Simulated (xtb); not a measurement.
# CH10Ge2SSi (SMILES [CH3][GeH2][S][GeH2][SiH3]): GFN2-xTB

We compute a structure relaxation of CH10Ge2SSi. 

Program for the calculation: xtb 6.7.1 later snapshot.

4 further runs of the same task are left out: 4 set aside as unsound or not needed.

### Step 1. The structure to begin with

CH10Ge2SSi has 15 atoms, charge 0, and is taken as a singlet. As SMILES, `[CH3][GeH2][S][GeH2][SiH3]`. Geometry: a GFN2-xTB relaxation, a rough one for these elements and not checked as a minimum. This is one conformer, not always the lowest. The run starts from this shape.

Bond lengths: C1–Ge2 1.972 Å, Ge2–S3 2.211 Å, S3–Ge4 2.235 Å, Ge4–Si5 2.359 Å, C1–H6 1.088 Å, C1–H7 1.088 Å, C1–H8 1.086 Å, Ge2–H9 1.508 Å, Ge2–H10 1.519 Å, Ge4–H11 1.518 Å, Ge4–H12 1.529 Å, Si5–H13 1.462 Å, Si5–H14 1.462 Å, Si5–H15 1.464 Å. Some angles: C1–Ge2–S3 111.1°, Ge2–S3–Ge4 99.8°, S3–Ge4–Si5 114.3°, C1–Ge2–H9 111.9°, C1–Ge2–H10 110.9°, S3–Ge2–H9 105.4°, S3–Ge2–H10 110.5°, Ge2–C1–H6 109.7°, Ge2–C1–H7 110.8°, Ge2–C1–H8 110.9°.

### Step 2. A geometry optimisation at GFN2-xTB

.CHRG

```
0
```

.UHF

```
0
```

coord

```
$coord
     -1.718762602131     -0.891005867761      5.025254196911  c
      0.974134919983      0.833671577140      3.111093913494  ge
      2.951657720359     -1.829349374944      0.570187063583  s
      0.280586534984     -1.820921196428     -2.702081591080  ge
      0.648005985395      1.738302370260     -5.360359330591  si
     -0.902816656040     -2.387234321456      6.174850187566  h
     -3.091195097402     -1.738377959304      3.750596131329  h
     -2.695732111301      0.425679706833      6.260039041264  h
      2.992910441660      1.884453788738      4.827116412744  h
     -0.086058127715      3.047485732139      1.621347220406  h
      0.870048805039     -4.355969895352     -3.910183502553  h
     -2.355316847211     -2.302423412983     -1.619211829886  h
      3.169958882276      1.789249386579     -6.486503820039  h
     -1.266135400761      1.543320428721     -7.342606446278  h
      0.228732450125      4.063137935080     -3.919556544131  h
$end
```

Command:

```console
xtb -o vtight --gfn 2 --parallel 1 -- coord > xtb.out 2> xtb.err
```

What it wrote:

```text
* xtb version 6.7.1
[...]
          :  # basis functions                  54          :
[...]
          :  # electrons                        32          :
[...]
          :  Hamiltonian                  GFN2-xTB          :
[...]
          :  net charge                          0          :
          :  unpaired electrons                  0          :
[...]
   *** convergence criteria satisfied after 15 iterations ***
[...]
   *** GEOMETRY OPTIMIZATION CONVERGED AFTER 122 ITERATIONS ***
[...]
   *** convergence criteria satisfied after 3 iterations ***
[...]
         ::                     SUMMARY                     ::
         :::::::::::::::::::::::::::::::::::::::::::::::::::::
         :: total energy             -16.118689167732 Eh    ::
         :: gradient norm              0.000028304386 Eh/a0 ::
         :: HOMO-LUMO gap              3.884467298054 eV    ::
         ::.................................................::
         :: SCC energy               -16.239746353291 Eh    ::
         :: -> isotropic ES            0.014490762463 Eh    ::
         :: -> anisotropic ES          0.001177618412 Eh    ::
         :: -> anisotropic XC          0.008239898302 Eh    ::
         :: -> dispersion             -0.012959556823 Eh    ::
         :: repulsion energy           0.121057185559 Eh    ::
         :: add. restraining           0.000000000000 Eh    ::
         :: total charge               0.000000000000 e     ::
         :::::::::::::::::::::::::::::::::::::::::::::::::::::
[...]
        16        2.0000           -0.3652993              -9.9403 (HOMO)
        17                         -0.2225477              -6.0558 (LUMO)
[...]
     #   Z          covCN         q      C6AA      α(0)
     1   6          3.661    -0.145    23.605     6.971
     2  32          3.678     0.181   168.229    23.293
     3  16          1.776    -0.335   155.632    20.998
     4  32          3.713     0.120   169.414    23.369
     5  14          3.685     0.436    98.852    19.047
     6   1          0.925     0.058     2.226     2.333
     7   1          0.925     0.048     2.351     2.398
     8   1          0.925     0.048     2.348     2.396
     9   1          0.936    -0.020     3.418     2.891
    10   1          0.933    -0.037     3.787     3.043
    11   1          0.933    -0.048     4.041     3.143
    12   1          0.930    -0.057     4.271     3.231
    13   1          0.919    -0.076     4.794     3.424
    14   1          0.919    -0.089     5.202     3.567
[...]
     #   Z sym  total        # sym  WBO       # sym  WBO       # sym  WBO
 ---------------------------------------------------------------------------
     1   6      3.990 --     8      0.970     6      0.965     7      0.964
                             2      0.901
     2  32      3.625 --     3      0.952     1      0.901     9      0.830
                            10      0.824
     3  16      2.200 --     2      0.952     4      0.926
     4  32      3.510 --     3      0.926    11      0.851    12      0.844
                             5      0.711
     5  14      3.568 --    14      0.888    13      0.882    15      0.881
                             4      0.711
     6   1      0.997 --     1      0.965
     7   1      0.998 --     1      0.964
     8   1      0.998 --     1      0.970
     9   1      0.997 --     2      0.830
[...]
molecular dipole:
                 x           y           z       tot (Debye)
 q only:       -0.980       0.984      -0.507
   full:       -1.216       0.945      -0.372       4.026
molecular quadrupole (traceless):
[...]
          | TOTAL ENERGY              -16.118689167732 Eh   |
          | GRADIENT NORM               0.000028304386 Eh/α |
          | HOMO-LUMO GAP               3.884467298054 eV   |
           -------------------------------------------------
[...]
```

Standard error:

```text
normal termination of xtb
```

Wall time 1.8 s (1 thread of Arm Neoverse N1, shared host).

Step by step:

```tsv
step	energy from the first frame kept (eV)
0	0.0000
5	-0.0024
10	-0.0065
15	-0.0101
20	-0.0121
25	-0.0130
30	-0.0138
35	-0.0148
40	-0.0167
45	-0.0186
50	-0.0206
55	-0.0262
60	-0.0341
65	-0.0346
70	-0.0348
75	-0.0353
80	-0.0357
85	-0.0361
90	-0.0364
95	-0.0367
100	-0.0369
105	-0.0370
110	-0.0371
115	-0.0371
120	-0.0371
121	-0.0371
```

After the run. Bond lengths: C1–Ge2 1.974 Å, Ge2–S3 2.209 Å, S3–Ge4 2.233 Å, Ge4–Si5 2.359 Å, C1–H6 1.088 Å, C1–H7 1.088 Å, C1–H8 1.086 Å, Ge2–H9 1.509 Å, Ge2–H10 1.519 Å, Ge4–H11 1.519 Å, Ge4–H12 1.529 Å, Si5–H13 1.462 Å, Si5–H14 1.460 Å, Si5–H15 1.466 Å. Some angles: C1–Ge2–S3 112.6°, Ge2–S3–Ge4 100.2°, S3–Ge4–Si5 116.1°, C1–Ge2–H9 112.1°, C1–Ge2–H10 110.3°, S3–Ge2–H9 104.7°, S3–Ge2–H10 109.9°, Ge2–C1–H6 110.2°, Ge2–C1–H7 110.9°, Ge2–C1–H8 110.4°.

### Step 3. Summary of results

At GFN2-xTB:

```
                      quantity          value
       total energy at the end   -16.11869 Eh
                 dipole moment         4.03 D
                   HOMO energy       -9.94 eV
                   LUMO energy       -6.06 eV
                 HOMO–LUMO gap        3.88 eV
             dispersion energy  -34.03 kJ/mol
mean polarisability (D4 model)    123.6 bohr³
```

**Reading.** At the final geometry: Bond lengths: C1–Ge2 1.974 Å, Ge2–S3 2.209 Å, S3–Ge4 2.233 Å, Ge4–Si5 2.359 Å, C1–H6 1.088 Å, C1–H7 1.088 Å, C1–H8 1.086 Å, Ge2–H9 1.509 Å, Ge2–H10 1.519 Å, Ge4–H11 1.519 Å, Ge4–H12 1.529 Å, Si5–H13 1.462 Å, Si5–H14 1.460 Å, Si5–H15 1.466 Å. Some angles: C1–Ge2–S3 112.6°, Ge2–S3–Ge4 100.2°, S3–Ge4–Si5 116.1°, C1–Ge2–H9 112.1°, C1–Ge2–H10 110.3°, S3–Ge2–H9 104.7°, S3–Ge2–H10 109.9°, Ge2–C1–H6 110.2°, Ge2–C1–H7 110.9°, Ge2–C1–H8 110.4°. The optimisation took 122 steps and changed the energy by -0.037 eV. Mulliken charges run from -0.33 on S3 to +0.44 on Si5.
